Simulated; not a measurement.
**CHBGe (singlet): trial inputs and their diagnosis**

2 inputs are run for CHBGe (singlet) as typed; the log has to tell whether the result can be used and what must change.

Computed with an electronic-structure code, Gaussian basis. Level: the settings change from run to run.

17 further runs of the same task are left out: 6 that didn't finish, 11 set aside as unsound or not needed.

### 1 What is computed

The geometry is a PBE0/def2-TZVP stationary point (not a proven minimum). No spin-orbit coupling is included. 

4 atoms, charge 0, spin multiplicity 1.

Atoms are counted from 1 here; the program's logs count them from 0.

Bond lengths: B1–Ge2 1.841 Å, B1–H4 1.178 Å, Ge2–C3 1.775 Å. Angles: Ge2–B1–H4 180.0°, B1–Ge2–C3 180.0°.

### 2 Try 1

Contents of in.yaml:

```yaml
crystal:
  periodic: [false, false, false]
  atoms:
    - {symbol: B, position_ang: [0.000000, 0.000000, 1.070100]}
    - {symbol: Ge, position_ang: [0.000000, 0.000000, -0.771300]}
    - {symbol: C, position_ang: [0.000000, 0.000000, -2.546700]}
    - {symbol: H, position_ang: [0.000000, 0.000000, 2.247900]}
basis:
  gaussian: {orbitals: 6-31G}
magnetization: {spin_polarized: false}
correlation: {method: sc_nevpt2, electrons: all}
```

Started as:

```sh
$ dft run in.yaml --threads 1 --pin off --events-out ev --progress --plain --max-ram 2393MiB
```

Output:

```text
Error: this correlation method needs an active space: name one as the reference
```

Run time: 0.03 s. Hardware: 1 thread of Arm Neoverse V2, shared host.

Diagnosis: The run was refused. This method needs an active space and has none. To mend it, add an active_space block.

### 3 Try 2

Contents of in.yaml:

```yaml
crystal:
  periodic: [false, false, false]
  atoms:
    - {symbol: B, position_ang: [0.000000, 0.000000, 1.070100]}
    - {symbol: Ge, position_ang: [0.000000, 0.000000, -0.771300]}
    - {symbol: C, position_ang: [0.000000, 0.000000, -2.546700]}
    - {symbol: H, position_ang: [0.000000, 0.000000, 2.247900]}
basis:
  gaussian: {orbitals: STO-3G}
correlation: {method: sc_nevpt2, electrons: valence, active_space: {window: {electrons: 2, orbitals: 2}}}
magnetization: {spin_polarized: true, initial_magnetization: 0}
```

Same command.

Output:

```text
Error: invalid value for `correlation.active_space`: it starts from restricted Hartree–Fock orbitals; set hamiltonian.xc: hf without magnetization.spin_polarized
```

Wall time 0.03 s (1 thread of Arm Neoverse V2, shared host).

Diagnosis: The run was refused. An active space is asked on unrestricted orbitals. Fix: drop spin_polarized: true.

### 4 Summary

```csv
try,level,ended,cause,time
1,'sc_nevpt2'/6-31G,refused,this method needs an active space and has none,0.03 s
2,"NEVPT2(2,2)/STO-3G",refused,an active space is asked on unrestricted orbitals,0.03 s
```

2 refused.
